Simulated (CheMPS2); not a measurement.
# DMRG/ANO-RCC-MB run of NBrO (nitrosyl bromide), part 2 of 2

CheMPS2 1.8.12. The steps go on from the part before.

## 3. The distorted shape: a single-point energy at DMRG/ANO-RCC-MB

integrals.py

```python
from pyscf import ao2mo, cc, dft, gto, mcscf, mp, scf
from pyscf.tools import fcidump

mol = gto.M(atom="""
O      2.52529015    -2.90994958     1.07666579
N      0.60631107    -2.80325564     0.03291336
Br    -1.63642723     2.30659971    -0.65257912
""", basis="ano-rcc-mb", unit="bohr", spin=0, verbose=3, max_memory=2000)
print("basis functions                = %d" % (mol.nao))
mf = scf.RHF(mol)
mf.conv_tol = 1e-10
mf.max_cycle = 200
mf.kernel()
if not mf.converged:
    mf = mf.newton().run(mf.mo_coeff, mf.mo_occ)
print("E(HF)                          = %.10f" % (mf.e_tot))
# single-reference ladder for comparison
ref = mf
pt = mp.MP2(ref, frozen=11).run()
mycc = cc.CCSD(ref, frozen=11)
mycc.max_cycle = 150
mycc.kernel()
print(f"E(MP2)                         = {pt.e_tot:.10f}")
if mycc.converged:
    print("E(CCSD)                        = %.10f" % (mycc.e_tot))
    print("CCSD(T) total energy           = %.10f" % (mycc.e_tot + mycc.ccsd_t()))
    print(f"T1                             = {mycc.get_t1_diagnostic():.4f}")
# a few density functionals on the same geometry and basis
ks = dft.RKS(mol, xc="r2scan").set(conv_tol=1e-9, verbose=3).run()
if ks.converged:
    print("E(r2SCAN)                      = %.8f" % (ks.e_tot))
ks = dft.RKS(mol, xc="revpbe").set(conv_tol=1e-9, verbose=3).run()
if ks.converged:
    print("E(revPBE)                      = %.8f" % (ks.e_tot))
ks = dft.RKS(mol, xc="tpssh").set(conv_tol=1e-9, verbose=3).run()
if ks.converged:
    print("E(TPSSh)                       = %.8f" % (ks.e_tot))
ks = dft.RKS(mol, xc="b3lyp").set(conv_tol=1e-9, verbose=3).run()
if ks.converged:
    print("E(B3LYP)                       = %.8f" % (ks.e_tot))
# natural orbitals of MP2 give a compact matrix product state
occ_no, mo = mcscf.addons.make_natural_orbitals(mp.MP2(mf, frozen=11).run())
mf.mo_coeff = mo
# write the integrals of the correlated orbitals
cas = mcscf.CASCI(mf, 17, 28)
h1, ecore = cas.get_h1eff()
fcidump.from_integrals("FCIDUMP", h1, cas.get_h2eff(), 17, 28, nuc=ecore, ms=0)
# FCI check
ci = mcscf.CASCI(mf, 17, (14, 14))
ci.fix_spin_(ss=0)
ci.fcisolver.conv_tol = 1e-10
ci.fcisolver.max_cycle = 200
ci.kernel()
print(f"FCI energy                     = {ci.e_tot:.10f}")
```

dmrg.input

```
FCIDUMP = FCIDUMP
GROUP = 0
MULTIPLICITY = 1
NELECTRONS = 28
IRREP = 0
EXCITATION = 0
SWEEP_STATES = 37, 75, 150, 300, 300
SWEEP_ENERGY_CONV = 1e-05, 1e-05, 1e-05, 1e-05, 1e-07
SWEEP_MAX_SWEEPS = 3, 4, 2, 3, 6
SWEEP_NOISE_PREFAC = 0.5, 0.05, 0.05, 0.005, 0.0
SWEEP_DVDSON_RTOL = 1e-04, 1e-04, 1e-04, 1e-04, 1e-05
NOCC = 0
NACT = 17
NVIR = 0
MOLCAS_FIEDLER = TRUE
PRINT_CORR = TRUE
TMP_FOLDER = .
```

Command:

```bash
$ python integrals.py && chemps2 --file=dmrg.input
```

The log of the run:

```text
$ python integrals.py
basis functions                = 28
converged SCF energy = -2679.37414215467
E(HF)                          = -2679.3741421547
E(RMP2) = -2679.57249437186  E_corr = -0.198352217190842
E(SCS-RMP2) = -2679.58143234569  E_corr = -0.207290191020267
E(CCSD) = -2679.606499326434  E_corr = -0.2323571717618247
E(MP2)                         = -2679.5724943719
E(CCSD)                        = -2679.6064993264
CCSD(T) correction = -0.0219516808861529
CCSD(T) total energy           = -2679.6284510073
T1                             = 0.0184
SCF not converged.
SCF energy = -2681.87878183542
SCF not converged.
SCF energy = -2681.78284092166
converged SCF energy = -2681.87073647077
E(TPSSh)                       = -2681.87073647
converged SCF energy = -2681.98597312682
E(B3LYP)                       = -2681.98597313
E(RMP2) = -2679.57249437186  E_corr = -0.198352217190842
E(SCS-RMP2) = -2679.58143234569  E_corr = -0.207290191020267
CASCI E = -2679.62543914845  E(CI) = -223.744165425580  S^2 = 0.0000000
FCI energy                     = -2679.6254391485

$ chemps2 --file=dmrg.input

Running chemps2 version 1.8.12 () with the following options:

   FCIDUMP            = FCIDUMP
   GROUP              = c1
   MULTIPLICITY       = 1
   NELECTRONS         = 28
   IRREP              = A
   EXCITATION         = 0
   SWEEP_STATES       = [ 37 ; 75 ; 150 ; 300 ; 300 ]
   SWEEP_ENERGY_CONV  = [ 1e-05 ; 1e-05 ; 1e-05 ; 1e-05 ; 1e-07 ]
   SWEEP_MAX_SWEEPS   = [ 3 ; 4 ; 2 ; 3 ; 6 ]
   SWEEP_NOISE_PREFAC = [ 0.5 ; 0.05 ; 0.05 ; 0.005 ; 0 ]
   SWEEP_DVDSON_RTOL  = [ 0.0001 ; 0.0001 ; 0.0001 ; 0.0001 ; 1e-05 ]
   NOCC               = [ 0 ]
   NACT               = [ 17 ]
   NVIR               = [ 0 ]
   MOLCAS_2RDM        =
   MOLCAS_3RDM        =
   MOLCAS_F4RDM       =
   MOLCAS_FOCK        =
   MOLCAS_FIEDLER     = TRUE
   MOLCAS_MPS         = FALSE
   MOLCAS_STATE_AVG   = FALSE
   PRINT_CORR         = TRUE
   TMP_FOLDER         = .

CheMPS2::Hamiltonian : Reading FCIDUMP file FCIDUMP
CheMPS2::Hamiltonian : Finished reading FCIDUMP file FCIDUMP
   EdmistonRuedenberg::FiedlerGlobal : Cost function at start = 101.918697490223
   EdmistonRuedenberg::FiedlerGlobal : Cost function at end   = 48.1633208964447
   EdmistonRuedenberg::FiedlerGlobal : Reordering = [ 12, 15, 10, 16, 8, 9, 11, 14, 13, 6, 5, 7, 4, 2, 3, 1, 0 ].

   CheMPS2: a spin-adapted implementation of DMRG for ab initio quantum chemistry

   Stats: nIt(DAVIDSON) = 18
Energy at sites (15, 16) is -2650.52659828626
   Stats: nIt(DAVIDSON) = 86
Energy at sites (14, 15) is -2654.90969377853
   Stats: nIt(DAVIDSON) = 21
Energy at sites (13, 14) is -2669.5423454856
   Stats: nIt(DAVIDSON) = 10
Energy at sites (12, 13) is -2674.22473635221
   Stats: nIt(DAVIDSON) = 19
Energy at sites (11, 12) is -2674.69052636218
   Stats: nIt(DAVIDSON) = 39
Energy at sites (10, 11) is -2675.71278672527
   Stats: nIt(DAVIDSON) = 36
Energy at sites (9, 10) is -2676.19006946535
   Stats: nIt(DAVIDSON) = 22
Energy at sites (8, 9) is -2677.40898707392
   Stats: nIt(DAVIDSON) = 25
Energy at sites (7, 8) is -2678.42657450385
   Stats: nIt(DAVIDSON) = 15
Energy at sites (6, 7) is -2678.55378087831
   Stats: nIt(DAVIDSON) = 13
Energy at sites (5, 6) is -2678.74764063899
   Stats: nIt(DAVIDSON) = 15
Energy at sites (4, 5) is -2678.99570059459
   Stats: nIt(DAVIDSON) = 28
Energy at sites (3, 4) is -2679.61441446079
   Stats: nIt(DAVIDSON) = 11
Energy at sites (2, 3) is -2679.61436872974
   Stats: nIt(DAVIDSON) = 1
Energy at sites (1, 2) is -2679.61436872974
******************************************************************
***  Information on left sweep 0 of instruction 0:
***     Elapsed wall time        = 5.631521 seconds
***     Minimum energy           = -2679.61441446079
***     Maximum discarded weight = 0
******************************************************************
   Stats: nIt(DAVIDSON) = 1
Energy at sites (0, 1) is -2679.61436872974
   Stats: nIt(DAVIDSON) = 1
Energy at sites (1, 2) is -2679.61436872974
   Stats: nIt(DAVIDSON) = 1
Energy at sites (2, 3) is -2679.61436872974
   Stats: nIt(DAVIDSON) = 12
Energy at sites (3, 4) is -2679.61441446091
   Stats: nIt(DAVIDSON) = 14
Energy at sites (4, 5) is -2679.62182133777
   Stats: nIt(DAVIDSON) = 7
Energy at sites (5, 6) is -2679.62214337352
   Stats: nIt(DAVIDSON) = 4
Energy at sites (6, 7) is -2679.62214374475
   Stats: nIt(DAVIDSON) = 14
Energy at sites (7, 8) is -2679.62378007101
   Stats: nIt(DAVIDSON) = 7
Energy at sites (8, 9) is -2679.62430399853
   Stats: nIt(DAVIDSON) = 4
Energy at sites (9, 10) is -2679.62438918731
   Stats: nIt(DAVIDSON) = 2
Energy at sites (10, 11) is -2679.6243907391
   Stats: nIt(DAVIDSON) = 2
[... 10 lines left out ...]
***     Minimum energy           = -2679.62439175574
***     Maximum discarded weight = 4.14293207944003e-06
[... 6 lines left out ...]
***     Minimum energy           = -2679.62536797834
***     Maximum discarded weight = 1.15189851905231e-05
[... 5 lines left out ...]
***     Minimum energy           = -2679.62536797821
***     Maximum discarded weight = 1.14766102957578e-05
[... 6 lines left out ...]
***     Minimum energy           = -2679.62538660293
***     Maximum discarded weight = 1.03970528053128e-05
[... 5 lines left out ...]
***     Minimum energy           = -2679.62538660348
***     Maximum discarded weight = 1.040031195043e-05
[... 7 lines left out ...]
***     Maximum discarded weight during the last sweep     = 1.040031195043e-05
[... 5 lines left out ...]
***     Minimum energy           = -2679.62542461621
***     Maximum discarded weight = 6.74859399306573e-09
[... 5 lines left out ...]
***     Minimum energy           = -2679.6254378584
***     Maximum discarded weight = 2.1721990340182e-07
[... 6 lines left out ...]
***     Minimum energy           = -2679.62543861365
***     Maximum discarded weight = 2.55709033670002e-07
[... 5 lines left out ...]
***     Minimum energy           = -2679.62543863593
***     Maximum discarded weight = 2.53246054887215e-07
[... 7 lines left out ...]
***     Maximum discarded weight during the last sweep     = 2.53246054887215e-07
[... 5 lines left out ...]
***     Minimum energy           = -2679.62543911374
***     Maximum discarded weight = 9.82276666139073e-13
[... 5 lines left out ...]
***     Minimum energy           = -2679.62543913649
***     Maximum discarded weight = 9.58329040862909e-11
[... 7 lines left out ...]
***     Maximum discarded weight during the last sweep     = 9.58329040862909e-11
[... 5 lines left out ...]
***     Minimum energy           = -2679.62543913635
***     Maximum discarded weight = 0
[... 5 lines left out ...]
***     Minimum energy           = -2679.62543913635
***     Maximum discarded weight = 1.65471287539566e-32
[... 7 lines left out ...]
***     Maximum discarded weight during the last sweep     = 1.65471287539566e-32
[... 5 lines left out ...]
***     Minimum energy           = -2679.62543914918
***     Maximum discarded weight = 5.22523576969647e-17
[... 5 lines left out ...]
***     Minimum energy           = -2679.62543914919
***     Maximum discarded weight = 1.79860628705983e-31
[... 7 lines left out ...]
***     Maximum discarded weight during the last sweep     = 1.79860628705983e-31
[... 18 lines left out ...]
Spin correlation function = 4 * ( < S_i^z S_j^z > - < S_i^z > * < S_j^z > )
Hamiltonian index order is used!

   Columns 1 to 8

    0.000000    0.000000   -0.000000   -0.000000   -0.000000   -0.000000   -0.000000   -0.000000
    0.000000    0.000000   -0.000000   -0.000000   -0.000000   -0.000000   -0.000000   -0.000000
   -0.000000   -0.000000    0.000000   -0.000000    0.000000   -0.000000   -0.000000    0.000000
[... 13 lines of this table left out ...]
   -0.000000   -0.000000   -0.000000   -0.000000   -0.000000   -0.000015    0.000001   -0.000150

   Columns 9 to 16

    0.000000    0.000000    0.000000    0.000000   -0.000000    0.000000    0.000000   -0.000000
   -0.000000   -0.000000   -0.000000   -0.000000   -0.000000    0.000000    0.000000   -0.000000
   -0.000000   -0.000000   -0.000000   -0.000000   -0.000000   -0.000000   -0.000000    0.000000
[... 13 lines of this table left out ...]
    0.000165    0.000270   -0.017172    0.000917    0.001505   -0.000985   -0.001901   -0.002742

   Columns 17 to 17

   -0.000000
   -0.000000
   -0.000000
   -0.000000
   -0.000000
   -0.000015
    0.000001
   -0.000150
    0.000165
    0.000270
   -0.017172
    0.000917
    0.001505
   -0.000985
   -0.001901
   -0.002742
    0.020107

--------------------------------------------------------
Spin-flip correlation function = < S_i^+ S_j^- > + < S_i^- S_j^+ >
Hamiltonian index order is used!

   Columns 1 to 8

    0.000000    0.000000   -0.000000   -0.000000   -0.000000   -0.000000   -0.000000   -0.000000
    0.000000    0.000000   -0.000000   -0.000000   -0.000000   -0.000000   -0.000000   -0.000000
   -0.000000   -0.000000    0.000000   -0.000000    0.000000   -0.000000   -0.000000    0.000000
[... 13 lines of this table left out ...]
   -0.000000   -0.000000   -0.000000   -0.000000   -0.000000   -0.000015    0.000001   -0.000150

   Columns 9 to 16

    0.000000    0.000000    0.000000    0.000000   -0.000000    0.000000    0.000000   -0.000000
   -0.000000   -0.000000   -0.000000   -0.000000   -0.000000    0.000000    0.000000   -0.000000
   -0.000000   -0.000000   -0.000000   -0.000000   -0.000000   -0.000000   -0.000000    0.000000
[... 13 lines of this table left out ...]
    0.000165    0.000270   -0.017172    0.000917    0.001505   -0.000985   -0.001901   -0.002742

   Columns 17 to 17

   -0.000000
   -0.000000
   -0.000000
   -0.000000
   -0.000000
   -0.000015
    0.000001
   -0.000150
    0.000165
    0.000270
   -0.017172
    0.000917
    0.001505
   -0.000985
   -0.001901
   -0.002742
    0.020107

--------------------------------------------------------
Density correlation function = < n_i n_j > - < n_i > * < n_j >
Hamiltonian index order is used!

   Columns 1 to 8

    0.000000    0.000000    0.000000    0.000000    0.000000    0.000000    0.000000   -0.000000
    0.000000    0.000000    0.000000    0.000000    0.000000    0.000000    0.000000    0.000000
    0.000000    0.000000    0.000000    0.000000    0.000000    0.000000    0.000000   -0.000000
[... 13 lines of this table left out ...]
   -0.000000   -0.000000   -0.000000   -0.000000    0.000000   -0.000011   -0.000018   -0.000022

   Columns 9 to 16

    0.000000    0.000000    0.000000    0.000000   -0.000000   -0.000000   -0.000000   -0.000000
    0.000000    0.000000    0.000000    0.000000   -0.000000   -0.000000   -0.000000   -0.000000
    0.000000    0.000000    0.000000   -0.000000    0.000000   -0.000000   -0.000000   -0.000000
[... 13 lines of this table left out ...]
   -0.001493   -0.003255   -0.032155   -0.008099   -0.013211    0.001513    0.005839    0.012669

   Columns 17 to 17

   -0.000000
   -0.000000
   -0.000000
   -0.000000
    0.000000
   -0.000011
   -0.000018
   -0.000022
   -0.001493
   -0.003255
   -0.032155
   -0.008099
   -0.013211
    0.001513
    0.005839
    0.012669
    0.038244

--------------------------------------------------------
Singlet diradical correlation function = < d_i,up d_j,down > + < d_i,down d_j,up > - < d_i,up > * < d_j,down > - < d_i,down > * < d_j,up >
Hamiltonian index order is used!

   Columns 1 to 8

   -0.000000    0.000000    0.000000    0.000000    0.000000    0.000000    0.000000   -0.000000
    0.000000   -0.000000    0.000000    0.000000    0.000000    0.000000    0.000000    0.000000
    0.000000    0.000000   -0.000000    0.000000    0.000000    0.000000    0.000000   -0.000000
[... 13 lines of this table left out ...]
    0.000000    0.000000    0.000000    0.000000    0.000000    0.000012    0.000006    0.000086

   Columns 9 to 16

    0.000000    0.000000    0.000000    0.000000    0.000000    0.000000    0.000000    0.000000
    0.000000    0.000000    0.000000    0.000000    0.000000    0.000000    0.000000    0.000000
    0.000000    0.000000    0.000000    0.000000    0.000000    0.000000    0.000000   -0.000000
[... 13 lines of this table left out ...]
    0.000233    0.000662    0.017322    0.002854    0.004430    0.002077    0.003362    0.006137

   Columns 17 to 17

    0.000000
    0.000000
    0.000000
    0.000000
    0.000000
    0.000012
    0.000006
    0.000086
    0.000233
    0.000662
    0.017322
    0.002854
    0.004430
    0.002077
    0.003362
    0.006137
   -0.000202

--------------------------------------------------------
Two-orbital mutual information = 0.5 * ( s1(i) + s1(j) - s2(i,j) ) * ( 1 - delta(i,j) )
Hamiltonian index order is used!

   Columns 1 to 8

    0           0.000000    0.000000    0.000000    0.000000    0.000000    0.000000    0.000000
    0.000000    0           0.000000    0.000000    0.000000    0.000000    0.000000    0.000000
    0.000000    0.000000    0           0.000000    0.000000    0.000001    0.000000    0.000000
[... 13 lines of this table left out ...]
    0.000000    0.000000    0.000000    0.000000    0.000000    0.000028    0.000004    0.000012

   Columns 9 to 16

    0.000000    0.000000    0.000000    0.000000    0.000000    0.000000    0.000000    0.000000
    0.000000    0.000000    0.000000    0.000000    0.000000    0.000000    0.000000    0.000000
    0.000000    0.000000    0.000000    0.000000    0.000000    0.000001    0.000002    0.000000
[... 13 lines of this table left out ...]
    0.002209    0.004699    0.072064    0.008290    0.014754    0.001820    0.003559    0.009254

   Columns 17 to 17

    0.000000
    0.000000
    0.000000
    0.000000
    0.000000
    0.000028
    0.000004
    0.000012
    0.002209
    0.004699
    0.072064
    0.008290
    0.014754
    0.001820
    0.003559
    0.009254
    0

--------------------------------------------------------
```

Wall time 2.9 min (1 thread of Arm Neoverse V1, shared host); peak memory 0.23 GiB.

## 4. Summary of results

The summary covers parts 1 to 2.

At DMRG/ANO-RCC-MB, 11 core orbitals frozen:

| quantity | value |
| --- | --- |
| run 1, DMRG/ANO-RCC-MB: total energy | -2679.61100 Eh |
| run 1, DMRG/ANO-RCC-MB: T1 diagnostic of the CCSD step | 0.018 |
| distorted shape: total energy | -2679.62544 Eh |
| distorted shape: T1 diagnostic of the CCSD step | 0.018 |
| energy change with the N2–Br3 bond stretched from 1.983 to 2.975 Å | -0.393 eV |

What this shows: With the N2–Br3 bond stretched from 1.983 to 2.975 Å the energy falls by 0.39 eV (9.1 kcal/mol). The first shape isn't relaxed at this level, so the change isn't measured from a minimum. The minimal basis adds a large error of its own. The basis (run 1, DMRG/ANO-RCC-MB) was made for a relativistic Hamiltonian, but the run is non-relativistic. The basis (distorted shape) was made for a relativistic Hamiltonian, but the run is non-relativistic.
